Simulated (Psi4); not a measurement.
# B2H4F2 (SMILES [BH2-]1[F+][BH2-][F+]1): wB97X/cc-pVDZ

What is the vertical singlet–triplet gap of B2H4F2 at wB97X/cc-pVDZ? 

The calculation is run with Psi4 1.11.

**1. Starting point**

The species is B2H4F2 (8 atoms), meant as a singlet with charge 0. As SMILES, `[BH2-]1[F+][BH2-][F+]1`. Geometry: relaxed at PBE0-D4/def2-TZVP.

Bond lengths: B1–F2 1.538 Å, F2–B3 1.538 Å, B1–F4 1.538 Å, B3–F4 1.538 Å, B1–H5 1.190 Å, B1–H6 1.190 Å, B3–H7 1.190 Å, B3–H8 1.190 Å. Some angles: B1–F2–B3 91.9°, F2–B1–F4 88.1°, F2–B3–F4 88.1°, B1–F4–B3 91.9°, F2–B1–H5 110.0°, F2–B1–H6 110.0°, F4–B1–H5 110.0°, F4–B1–H6 110.0°, F2–B3–H7 110.0°, F2–B3–H8 110.0°.

**2. A single-point energy at wB97X/cc-pVDZ**

Input file calc.inp:

```
memory 2.2 GB

molecule system {
  0 1
  B     -0.488000     0.947300    -0.293800
  F      0.637300     0.536000     0.670600
  B      0.488000    -0.947200     0.293900
  F     -0.636800    -0.535900    -0.671100
  H     -0.036000     1.557300    -1.210300
  H     -1.440200     1.308400     0.322000
  H      1.440200    -1.309100    -0.321600
  H      0.035400    -1.556800     1.210300
  units angstrom
  symmetry c1
  no_reorient
  no_com
}

set basis cc-pVDZ
set puream true
set e_convergence 1e-09
set d_convergence 1e-08
set scf_type pk
set dft_radial_points 99
set dft_spherical_points 590

e_tot, wfn = energy("wb97x", return_wfn=True)
oeprop(wfn, "LOWDIN_CHARGES", "MULLIKEN_CHARGES", "DIPOLE")
```

Run with:

```bash
$ psi4 -i calc.inp -o calc.out -n 1
```

calc.out (excerpt; [...] marks lines left out):

```text
[...]
  Running in c1 symmetry.
[...]
  Nuclear repulsion =  118.500675990828697
[...]
  Multiplicity = 1
[...]
  Nalpha       = 16
  Nbeta        = 16
[...]
    Number of basis functions: 76
[...]
   @RKS iter   1:  -251.77237239986246   -7.80959e-01   3.06578e-03 ADIIS/DIIS
[...]
   @RKS iter  10:  -251.79369353903823   -2.89901e-12   2.74473e-09 DIIS
[...]
    Orbital Energies [Eh]
    ---------------------
    Doubly Occupied:
       1A    -24.818282     2A    -24.818244     3A     -6.932185
       4A     -6.932150     5A     -1.418121     6A     -1.359747
       7A     -0.755233     8A     -0.736062     9A     -0.675286
      10A     -0.657879    11A     -0.582641    12A     -0.578252
      13A     -0.572500    14A     -0.510613    15A     -0.468755
      16A     -0.425157
[...]
  @RKS Final Energy:  -251.79369353903823
   => Energetics <=
    Nuclear Repulsion Energy =            118.5006759908286966
    One-Electron Energy =                -581.6599028940615881
    Two-Electron Energy =                 232.9938725924925507
    DFT Exchange-Correlation Energy =     -21.6283392282978966
    Empirical Dispersion Energy =           0.0000000000000000
    VV10 Nonlocal Energy =                  0.0000000000000000
    Total Energy =                       -251.7936935390382303
[...]
 Multipole Moments:
 ------------------------------------------------------------------------------------
     Multipole            Electronic (a.u.)      Nuclear  (a.u.)        Total (a.u.)
 ------------------------------------------------------------------------------------
 L = 1.  Multiply by 2.5417464519 to convert [e a0] to [Debye]
 Dipole X            :         -0.0073821            0.0073699           -0.0000121
 Dipole Y            :         -0.0020293            0.0022677            0.0002383
 Dipole Z            :          0.0069548           -0.0068030            0.0001518
 Magnitude           :                                                    0.0002828
[...]
  Mulliken Charges: (a.u.)
   Center  Symbol    Alpha    Beta     Spin     Total
       1     B     2.36398  2.36398  0.00000  0.27205
       2     F     4.57628  4.57628  0.00000 -0.15255
       3     B     2.36400  2.36400  0.00000  0.27201
       4     F     4.57630  4.57630  0.00000 -0.15261
       5     H     0.52985  0.52985  0.00000 -0.05971
       6     H     0.52986  0.52986  0.00000 -0.05972
       7     H     0.52986  0.52986  0.00000 -0.05972
       8     H     0.52987  0.52987  0.00000 -0.05974
   Total alpha = 16.00000, Total beta = 16.00000, Total charge =  0.00000
[...]
```

Wall time 13 s (1 thread of Intel Xeon 6975P-C (Granite Rapids), shared host); peak memory 1.3 GiB.

**3. The triplet: energy and forces at U-wB97X/cc-pVDZ**

Input file b2f2h4.xyz:

```xyz
8
B2F2H4
B     -0.488000     0.947300    -0.293800
F      0.637300     0.536000     0.670600
B      0.488000    -0.947200     0.293900
F     -0.636800    -0.535900    -0.671100
H     -0.036000     1.557300    -1.210300
H     -1.440200     1.308400     0.322000
H      1.440200    -1.309100    -0.321600
H      0.035400    -1.556800     1.210300
```

Input file run_ase.py:

```python
import numpy as np
from ase.calculators.psi4 import Psi4
from ase.io import read

a = read('b2f2h4.xyz')
calc = Psi4(atoms=a, method='wb97x', basis='cc-pVDZ', memory='2200MB', num_threads=1, charge=0, multiplicity=3, label='psi4-calc', reference='uks')
calc.psi4.set_options({'puream': True, 'e_convergence': 1e-09, 'd_convergence': 1e-08, 'scf_type': 'pk', 'dft_radial_points': 99, 'dft_spherical_points': 590, 'maxiter': 100})
a.calc = calc

forces = a.get_forces()
print(f'energy: {a.get_potential_energy():.6f} eV')
print('forces / eV A^-1')
print(np.round(forces, 5))
```

Run with:

```bash
$ python run_ase.py
```

psi4-calc.dat (excerpt; [...] marks lines left out):

```text
[...]
  Running in c1 symmetry.
[...]
  Nuclear repulsion =  118.500675990828697
[...]
  Multiplicity = 3
[...]
  Nalpha       = 17
  Nbeta        = 15
[...]
    Number of basis functions: 76
[...]
   @UKS iter   1:  -251.47271041155000   -4.81297e-01   2.40739e-03 DIIS/ADIIS
[...]
   @UKS iter  16:  -251.49316197569087    8.77094e-11   5.97309e-09 DIIS
[...]
   @S^2 Observed:                2.005797007E+00
[...]
  @UKS Final Energy:  -251.49316197569087
   => Energetics <=
    Nuclear Repulsion Energy =            118.5006759908286966
    One-Electron Energy =                -581.0113857192241085
    Two-Electron Energy =                 232.5466463897329561
    DFT Exchange-Correlation Energy =     -21.5290986370284365
    Empirical Dispersion Energy =           0.0000000000000000
    VV10 Nonlocal Energy =                  0.0000000000000000
    Total Energy =                       -251.4931619756908674
  UHF NO Occupations:
  HONO-2 :   15  A 1.9988808
  HONO-1 :   16  A 1.0000000
[...]
 Multipole Moments:
 ------------------------------------------------------------------------------------
     Multipole            Electronic (a.u.)      Nuclear  (a.u.)        Total (a.u.)
 ------------------------------------------------------------------------------------
 L = 1.  Multiply by 2.5417464519 to convert [e a0] to [Debye]
 Dipole X            :          0.0010660           -0.0010280            0.0000380
 Dipole Y            :          0.0000258           -0.0003753           -0.0003495
 Dipole Z            :         -0.0006053            0.0007458            0.0001405
 Magnitude           :                                                    0.0003786
[...]
  -Total Gradient:
     Atom            X                  Y                   Z
    ------   -----------------  -----------------  -----------------
       1        0.013843941936    -0.026820779001     0.008409011658
       2       -0.000247989199    -0.000149602811    -0.000275794612
       3       -0.013913719152     0.026790641824    -0.008318020871
       4        0.000257144654     0.000163905611     0.000238279026
       5       -0.001867860945    -0.013128083658     0.012253636186
       6        0.013958308265    -0.010330369508    -0.005010369035
       7       -0.013922044438     0.010331759606     0.004982697189
       8        0.001891122419     0.013142121064    -0.012278978271
[...]
```

The script printed:

```text
energy: -6843.477513 eV
forces / eV A^-1
[[-0.71188  1.37918 -0.43241]
 [ 0.01275  0.00769  0.01418]
 [ 0.71547 -1.37763  0.42773]
 [-0.01322 -0.00843 -0.01225]
 [ 0.09605  0.67507 -0.63011]
 [-0.71777  0.53121  0.25764]
 [ 0.7159  -0.53128 -0.25622]
 [-0.09725 -0.6758   0.63141]]
```

It took 31 s on 1 thread of Intel Xeon 6975P-C (Granite Rapids), shared host; peak memory 1.3 GiB.

**4. What came out**

At wB97X/cc-pVDZ:

| quantity | value |
| --- | --- |
| singlet: total energy | -251.79369 Eh |
| singlet: dipole moment | 0.00 D |
| singlet: HOMO energy | -11.57 eV |
| singlet: LUMO energy | 2.72 eV |
| singlet: HOMO–LUMO gap | 14.29 eV |
| triplet: total energy | -251.49316 Eh |
| triplet: dipole moment | 0.00 D |
| triplet: HOMO energy (highest over α and β) | -3.64 eV |
| triplet: ⟨S²⟩ | 2.006 |
| triplet: largest force on an atom | 1.611 eV/Å |
| vertical energy of the triplet above the singlet | 8.178 eV |

In words: At this shape the triplet lies 8.18 eV (789 kJ/mol) above the singlet. Mulliken charges (singlet) run from -0.15 on F4 to +0.27 on B1.
